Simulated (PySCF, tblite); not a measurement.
# C₄H₁₃GeNSi: geometry, infrared bands and NMR shifts

What infrared bands and NMR shifts should C₄H₁₃GeNSi (`CC[C@@H]1[GeH2][CH2][Si@H]1N`) show?

Programs: tblite 0.8.0 and PySCF 2.14.0, with density-fitted response routines of our own. Each step states its level of theory. These are calculated values for one molecule in the gas phase, unless marked as measured. Atoms count from 0, in the outputs and in this text.

## 1. The starting structure

20 atoms, charge 0, multiplicity 1; geometry from: force field or distance geometry start.

Bonds of the start (Å): C0–C1 1.54, C1–C2 1.50, C2–Ge3 1.95, Ge3–C4 1.95, C4–Si5 1.86, Si5–N6 1.77, Si5–C2 1.85, C0–H7 1.10, C0–H8 1.11, C0–H9 1.11, C1–H10 1.12, C1–H11 1.13, C2–H12 1.11, Ge3–H13 1.55, Ge3–H14 1.52, C4–H15 1.10, C4–H16 1.11, Si5–H17 1.47, N6–H18 1.06, N6–H19 1.06.

## 2. Optimising the geometry with GFN2-xTB

The job: settings as JSON, then the geometry in Å.

```
{"job": {"kind": "relax", "xc": "GFN2-xTB", "basis": "xTB"}, "charge": 0, "multiplicity": 1}
C      2.613600    -0.450800     0.171800
C      1.209900    -0.688800     0.746400
C      0.194900    -0.431800    -0.320900
Ge     0.222300     1.384000    -1.025800
C     -1.452200     1.576000    -0.042400
Si    -1.495700    -0.229200     0.411000
N     -2.820700    -1.084000    -0.402500
H      2.623700     0.346600    -0.588700
H      2.942600    -1.423700    -0.237500
H      3.254800    -0.206900     1.048600
H      1.135600    -1.765000     1.036100
H      1.059000    -0.037700     1.660800
H      0.257800    -1.145500    -1.169900
H      1.329600     2.292000    -0.425200
H      0.073900     1.524700    -2.533400
H     -2.277000     1.914100    -0.694800
H     -1.293200     2.185200     0.867300
H     -1.505800    -0.441000     1.864600
H     -2.501300    -2.054100    -0.687800
H     -3.576800    -1.253500     0.319200
```

The run is started by

```bash
$ OMP_NUM_THREADS=1 python probes_run.py task.json out
```

This one command runs all jobs of the session in turn.

The program printed:

```text
step      E/eV     max force
  0    -590.74078    2.105
  1    -591.02505    0.841
  2    -591.12534    0.655
  3    -591.19683    0.800
  4    -591.27850    0.601
  5    -591.32077    0.460
  6    -591.35112    0.325
  7    -591.36951    0.317
  8    -591.38078    0.244
  9    -591.38752    0.199
 10    -591.39292    0.193
 11    -591.39873    0.192
 12    -591.40579    0.237
 13    -591.41324    0.254
 14    -591.41936    0.231
 15    -591.42398    0.168
 16    -591.42849    0.182
 17    -591.43382    0.222
 18    -591.43998    0.227
 19    -591.44631    0.253
 20    -591.45254    0.252
 21    -591.45902    0.221
 22    -591.46575    0.220
 23    -591.47204    0.175
 24    -591.47764    0.157
 25    -591.48290    0.163
 26    -591.48806    0.190
 27    -591.49324    0.183
 28    -591.49800    0.143
 29    -591.50230    0.172
 30    -591.50626    0.167
 31    -591.50937    0.154
 32    -591.51161    0.171
 33    -591.51391    0.151
 34    -591.51652    0.140
 35    -591.51851    0.145
 36    -591.52115    0.127
 37    -591.52303    0.119
 38    -591.52482    0.089
 39    -591.52659    0.088
 40    -591.52813    0.078
 41    -591.52929    0.070
 42    -591.52995    0.058
 43    -591.53043    0.044
 44    -591.53093    0.049
 45    -591.53146    0.065
 46    -591.53198    0.072
 47    -591.53241    0.067
 48    -591.53279    0.054
 49    -591.53316    0.046
 50    -591.53353    0.052
 51    -591.53390    0.063
 52    -591.53422    0.063
 53    -591.53452    0.051
 54    -591.53480    0.042
 55    -591.53504    0.033
 56    -591.53521    0.036
 57    -591.53533    0.030
 58    -591.53541    0.023
 59    -591.53548    0.019
 60    -591.53555    0.021
 61    -591.53563    0.026
 62    -591.53571    0.023
 63    -591.53577    0.018
 64    -591.53583    0.014
 65    -591.53587    0.017
 66    -591.53593    0.022
 67    -591.53599    0.024
 68    -591.53606    0.021
 69    -591.53614    0.018
 70    -591.53623    0.029
 71    -591.53634    0.031
 72    -591.53644    0.026
 73    -591.53653    0.021
 74    -591.53661    0.022
 75    -591.53668    0.026
 76    -591.53674    0.023
 77    -591.53679    0.017
 78    -591.53684    0.018
 79    -591.53691    0.026
 80    -591.53700    0.031
 81    -591.53711    0.025
 82    -591.53722    0.025
 83    -591.53734    0.034
 84    -591.53750    0.045
 85    -591.53766    0.045
 86    -591.53777    0.025
 87    -591.53783    0.016
 88    -591.53787    0.020
 89    -591.53795    0.028
 90    -591.53804    0.031
 91    -591.53812    0.021
 92    -591.53819    0.020
 93    -591.53825    0.020
 94    -591.53831    0.023
 95    -591.53836    0.016
 96    -591.53841    0.017
 97    -591.53846    0.020
 98    -591.53852    0.029
 99    -591.53859    0.030
100    -591.53865    0.022
101    -591.53871    0.019
102    -591.53878    0.021
103    -591.53885    0.026
104    -591.53892    0.022
105    -591.53899    0.024
106    -591.53908    0.025
107    -591.53921    0.038
108    -591.53939    0.042
109    -591.53958    0.032
110    -591.53974    0.037
111    -591.53991    0.046
112    -591.54015    0.066
113    -591.54049    0.070
114    -591.54090    0.060
115    -591.54130    0.044
116    -591.54165    0.067
117    -591.54213    0.072
118    -591.54265    0.063
119    -591.54309    0.036
120    -591.54340    0.044
121    -591.54375    0.065
122    -591.54408    0.081
123    -591.54426    0.049
124    -591.54458    0.036
125    -591.54482    0.032
126    -591.54514    0.049
127    -591.54541    0.062
128    -591.54565    0.054
129    -591.54584    0.031
130    -591.54607    0.037
131    -591.54624    0.027
132    -591.54638    0.026
133    -591.54648    0.027
134    -591.54660    0.025
135    -591.54675    0.029
136    -591.54691    0.025
137    -591.54704    0.021
138    -591.54712    0.022
139    -591.54717    0.022
140    -591.54724    0.027
141    -591.54731    0.017
142    -591.54738    0.017
143    -591.54743    0.014
144    -591.54746    0.012
145    -591.54749    0.013
146    -591.54753    0.015
147    -591.54757    0.016
148    -591.54762    0.016
149    -591.54766    0.013
150    -591.54769    0.011
151    -591.54771    0.011
152    -591.54773    0.009
```

The steps of the relaxation: (not every step is listed)

| step | energy from step 0 (eV) | largest force (eV/Å) |
| --- | --- | --- |
| 0 | 0.0000 | 2.1050 |
| 1 | -0.2843 | 0.8412 |
| 2 | -0.3846 | 0.6547 |
| 3 | -0.4561 | 0.7998 |
| 4 | -0.5377 | 0.6006 |
| 5 | -0.5800 | 0.4603 |
| 6 | -0.6103 | 0.3252 |
| 7 | -0.6287 | 0.3170 |
| 8 | -0.6400 | 0.2439 |
| 21 | -0.7182 | 0.2205 |
| 34 | -0.7757 | 0.1399 |
| 47 | -0.7916 | 0.0666 |
| 60 | -0.7948 | 0.0208 |
| 73 | -0.7957 | 0.0214 |
| 86 | -0.7970 | 0.0252 |
| 99 | -0.7978 | 0.0296 |
| 112 | -0.7994 | 0.0659 |
| 125 | -0.8040 | 0.0316 |
| 138 | -0.8063 | 0.0222 |
| 147 | -0.8068 | 0.0158 |
| 148 | -0.8068 | 0.0164 |
| 149 | -0.8069 | 0.0133 |
| 150 | -0.8069 | 0.0114 |
| 151 | -0.8069 | 0.0106 |
| 152 | -0.8070 | 0.0087 |

Close pairs (by a distance rule), those that changed most:

| bond | before (Å) | after (Å) | change (Å) |
| --- | --- | --- | --- |
| C2–Si5 | 1.853 | 1.918 | +0.065 |
| C2–Ge3 | 1.948 | 2.003 | +0.055 |
| N6–H18 | 1.060 | 1.007 | -0.053 |
| N6–H19 | 1.059 | 1.007 | -0.051 |
| C4–Si5 | 1.862 | 1.912 | +0.050 |
| Si5–N6 | 1.774 | 1.725 | -0.049 |
| C1–H11 | 1.133 | 1.094 | -0.039 |
| Ge3–H13 | 1.553 | 1.514 | -0.039 |

The end geometry stands in the next job.

## 3. Harmonic vibrations with GFN2-xTB

The job: settings as JSON, then the geometry in Å.

```
{"job": {"kind": "ir", "xc": "GFN2-xTB", "basis": "xTB"}, "charge": 0, "multiplicity": 1}
C      2.707086    -0.715988     0.035768
C      1.353960    -0.739066     0.733474
C      0.232576    -0.330675    -0.206417
Ge     0.175342     1.582309    -0.797562
C     -1.748965     1.580770    -0.298999
Si    -1.530179    -0.130896     0.523517
N     -2.611162    -1.282225    -0.171141
H      2.894377     0.280151    -0.366771
H      2.720770    -1.424553    -0.790029
H      3.509608    -0.970805     0.724827
H      1.164604    -1.742968     1.126956
H      1.378820    -0.053569     1.585288
H      0.220415    -1.004677    -1.064892
H      1.007430     2.505601     0.066854
H      0.524858     1.936673    -2.232350
H     -2.422414     1.561044    -1.150239
H     -2.070439     2.377836     0.363044
H     -1.501023    -0.037694     1.993799
H     -2.411419    -2.258126    -0.020603
H     -3.599393    -1.122464    -0.057561
```

The program printed:

```text
mode    cm-1     km/mol
  1      39.2      0.12
  2      84.5      0.05
  3     131.3      0.51
  4     143.8      1.20
  5     169.1      4.07
  6     206.2     10.44
  7     230.4      3.09
  8     259.9      0.71
  9     283.3      0.26
 10     355.1      2.92
 11     391.8     31.40
 12     496.9      2.85
 13     550.9     31.69
 14     565.6     84.96
 15     583.9    122.43
 16     590.0     38.51
 17     621.3    119.60
 18     653.9    179.07
 19     687.1     94.99
 20     726.7    106.80
 21     738.4     73.20
 22     823.4    252.08
 23     828.9    285.86
 24     831.3     12.60
 25     892.2    126.14
 26     934.6     11.64
 27     967.6      8.50
 28    1020.0     17.32
 29    1045.5     21.99
 30    1051.2     59.84
 31    1104.4      4.40
 32    1133.3     30.83
 33    1234.3      4.66
 34    1272.8      1.20
 35    1339.8      9.56
 36    1409.0      2.31
 37    1435.2      2.81
 38    1494.3      0.74
 39    1497.3      2.21
 40    1502.2      0.39
 41    1518.3     47.73
 42    1825.3    434.51
 43    1924.2    594.67
 44    2156.4    425.92
 45    2929.3     50.55
 46    2942.2     53.56
 47    2953.1     45.58
 48    2993.3     53.92
 49    3012.9     34.63
 50    3018.3     28.99
 51    3023.5     59.68
 52    3027.0     39.07
 53    3464.5      0.35
 54    3499.6      1.81
```

The strongest bands and the atoms that carry them (share of the mass-weighted mode):

| cm⁻¹ | km/mol | atoms |
| --- | --- | --- |
| 584 | 122.4 | C2 31 %, H13 11 % |
| 654 | 179.1 | H17 76 % |
| 823 | 252.1 | H13 22 %, H14 21 %, H18 16 %, H19 14 % |
| 829 | 285.9 | H13 27 %, H14 26 %, H19 15 %, H18 10 % |
| 892 | 126.1 | N6 39 %, Si5 33 %, H15 10 % |
| 1825 | 434.5 | H14 71 %, H13 28 % |
| 1924 | 594.7 | H13 70 %, H14 28 % |
| 2156 | 425.9 | H17 97 % |

## 4. Shielding tensors: PBE0/pcSseg-1

Same as in step 3 but for these lines:

```diff
@@ -1,2 +1,2 @@
-{"job": {"kind": "ir", "xc": "GFN2-xTB", "basis": "xTB"}, "charge": 0, "multiplicity": 1}
+{"job": {"kind": "nmr", "xc": "PBE0", "basis": "pcSseg-1"}, "charge": 0, "multiplicity": 1}
 C      2.707086    -0.715988     0.035768
```

Level: GIAO PBE0/pcSseg-1 NMR shielding, non-relativistic, gas phase.

The program printed:

```text
coarse grid: 71808 points
cycle   1  E = -2580.4864889286  dE = -8.922e-02  |g| = 1.041e+00  |ddm| = 4.062e+00
cycle   2  E = -2580.3916856952  dE =  9.480e-02  |g| = 1.182e+00  |ddm| = 1.519e+00
cycle   3  E = -2580.6165683046  dE = -2.249e-01  |g| = 1.191e-01  |ddm| = 1.036e+00
cycle   4  E = -2580.6198398995  dE = -3.272e-03  |g| = 4.657e-02  |ddm| = 1.659e-01
cycle   5  E = -2580.6202863436  dE = -4.464e-04  |g| = 7.181e-03  |ddm| = 4.676e-02
cycle   6  E = -2580.6202979554  dE = -1.161e-05  |g| = 2.474e-03  |ddm| = 9.881e-03
cycle   7  E = -2580.6202994015  dE = -1.446e-06  |g| = 6.823e-04  |ddm| = 2.913e-03
final grid: 150624 points
cycle   8  E = -2580.6202315450  dE =  2.994e-08  |g| = 9.434e-04  |ddm| = 2.610e-03
cycle   9  E = -2580.6202312895  dE =  2.555e-07  |g| = 1.385e-03  |ddm| = 2.278e-03
cycle  10  E = -2580.6202317700  dE = -4.805e-07  |g| = 6.335e-05  |ddm| = 1.363e-03
cycle  11  E = -2580.6202317710  dE = -1.019e-09  |g| = 1.367e-05  |ddm| = 7.549e-05
cycle  12  E = -2580.6202317710  dE = -2.638e-11  |g| = 3.003e-06  |ddm| = 1.386e-05
converged SCF energy = -2580.6202317710

GIAO shielding tensors (ppm)
atom      isotropic    diamagn.    paramagn.     s11        s22        s33       span
  0 C      165.511     247.227     -81.717    150.043    159.356    187.133     37.090
  1 C      159.680     244.675     -84.995    149.958    159.562    169.520     19.561
  2 C      154.127     256.720    -102.593    124.393    155.756    182.230     57.837
  3 Ge    1475.953    2758.873   -1282.920   1383.880   1470.593   1573.386    189.506
  4 C      188.098     258.542     -70.444    174.919    187.070    202.304     27.385
  5 Si     350.804     880.263    -529.459    329.382    348.819    374.211     44.829
  6 N      247.027     314.651     -67.624    212.183    257.981    270.915     58.732
  7 H       30.997      30.628       0.370     26.197     31.982     34.812      8.615
  8 H       30.902      29.877       1.024     26.944     28.843     36.918      9.975
  9 H       30.485      27.979       2.505     25.693     27.166     38.594     12.902
 10 H       29.969      31.136      -1.167     24.076     29.328     36.503     12.427
 11 H       30.140      32.033      -1.893     25.595     30.120     34.705      9.111
 12 H       30.277      35.035      -4.758     26.830     30.282     33.720      6.890
 13 H       27.397      31.249      -3.852     21.615     22.738     37.839     16.224
 14 H       26.845      30.462      -3.617     20.460     21.469     38.607     18.147
 15 H       31.243      31.422      -0.179     26.990     27.952     38.788     11.798
 16 H       31.193      31.134       0.060     26.104     27.705     39.770     13.666
 17 H       26.123      30.402      -4.279     22.844     24.841     30.686      7.842
 18 H       31.396      30.905       0.491     23.855     27.918     42.416     18.561
 19 H       31.404      28.495       2.909     23.958     27.168     43.087     19.129
```

It took 2.4 min on 1 thread of Intel Xeon at 2.50GHz, shared host; peak memory 1 GiB.

Shifts follow as δ = σ(reference) − σ, with reference shieldings (ppm) from runs at the same level and on the same kind of geometry: ¹H TMS 31.72, ¹³C TMS 186.9, ²⁹Si TMS 349.2, ¹⁵N NH3 267.7, ⁷³Ge GeMe4 1331. The references are single molecules in the gas phase, so shifts against H2O, NH3, PH3, H3PO4 or CFCl3 are not on the usual liquid scales and can be off by tens of ppm. Atoms listed in one row are averaged.

| atoms | environment | σ (ppm) | δ (ppm) |
| --- | --- | --- | --- |
| C2 | sp3 CH bonded to Ge and Si | 154.1 | 32.8 |
| C1 | sp3 CH2 | 159.7 | 27.2 |
| C0 | methyl carbon | 165.5 | 21.4 |
| C4 | sp3 CH2 bonded to Ge and Si | 188.1 | -1.2 |
| H17 | hydrogen on a silicon bonded to 2 C, N, in a 4-membered ring | 26.12 | 5.59 |
| H14 | hydrogen on a germanium bonded to 2 C, in a 4-membered ring | 26.85 | 4.87 |
| H13 | hydrogen on a germanium bonded to 2 C, in a 4-membered ring | 27.40 | 4.32 |
| H10 | hydrogen on an sp3 CH2 | 29.97 | 1.75 |
| H11 | hydrogen on an sp3 CH2 | 30.14 | 1.58 |
| H12 | hydrogen on an sp3 CH bonded to Ge and Si | 30.28 | 1.44 |
| H7, H8, H9 | hydrogen on a methyl carbon | 30.79 | 0.92 |
| H16 | hydrogen on an sp3 CH2 bonded to Ge and Si | 31.19 | 0.52 |
| H15 | hydrogen on an sp3 CH2 bonded to Ge and Si | 31.24 | 0.47 |
| H18, H19 | hydrogen on a nitrogen bonded to Si | 31.40 | 0.32 |
| Ge3 | germanium bonded to 2 C, 2 H, in a 4-membered ring | 1476 | -145 |
| Si5 | silicon bonded to 2 C, N, H, in a 4-membered ring | 350.8 | -1.6 |
| N6 | nitrogen bonded to Si, 2 H | 247.0 | 20.7 |

The run also stored atomic charges by several schemes (e):

| atoms | Mulliken | IAO | Hirshfeld | ESP fit |
| --- | --- | --- | --- | --- |
| C0 | -0.25 | -0.41 | -0.12 | -0.35 |
| C1 | -0.18 | -0.23 | -0.08 | 0.12 |
| C2 | -0.79 | -0.62 | -0.19 | -0.21 |
| Ge3 | 0.37 | 0.60 | 0.33 | 0.25 |
| C4 | -0.76 | -0.81 | -0.26 | -0.52 |
| Si5 | 0.98 | 1.02 | 0.38 | 0.74 |
| N6 | -0.62 | -0.84 | -0.32 | -1.06 |

Mayer bond orders: C0–C1 1.05, C1–C2 1.00, C2–Ge3 0.92, Ge3–C4 0.97, C4–Si5 0.87, Si5–N6 1.07, Si5–C2 0.83.

Ring of atoms C2, Ge3, C4, Si5: NICS(0) -1.7, NICS(1) -1.5, NICS(1)zz 5.2 ppm (means of both faces).

## 5. Outcome

| quantity | value |
| --- | --- |
| strongest single infrared mode (GFN2-xTB) | 1924 cm⁻¹, 595 km/mol |
| zero-point energy (GFN2-xTB) | 98.1 kcal/mol |
| ¹³C shifts against TMS (PBE0/pcSseg-1) | 32.8, 27.2, 21.4, -1.2 ppm |
| ¹H shifts against TMS (PBE0/pcSseg-1, means over atoms taken as alike) | 5.59, 4.87, 4.32, 1.75, 1.58, 1.44, 0.92, 0.52, 0.47, 0.32 ppm |
| ⁷³Ge shifts against GeMe4 (PBE0/pcSseg-1) | -145 ppm |
| ²⁹Si shifts against TMS (PBE0/pcSseg-1) | -1.6 ppm |
| ¹⁵N shifts against NH3 (PBE0/pcSseg-1) | 20.7 ppm |

In words: Relaxing lowered the energy by 0.807 eV in 152 steps; the close pair that moved most is C2–Si5, from 1.853 to 1.918 Å. No mode is imaginary among the 54: a minimum at this level. The strongest single mode, at 1924 cm⁻¹, moves mainly H13. GFN2-xTB is a fitted tight-binding method: band positions and strengths are rough. Its intensities can rank the bands wrongly. At PBE0/pcSseg-1: The widest tensor belongs to Ge3: span 190 ppm, with a paramagnetic part of -1283 ppm. Spin-orbit coupling is left out, which matters for shieldings and couplings at and beside the heavy atoms.
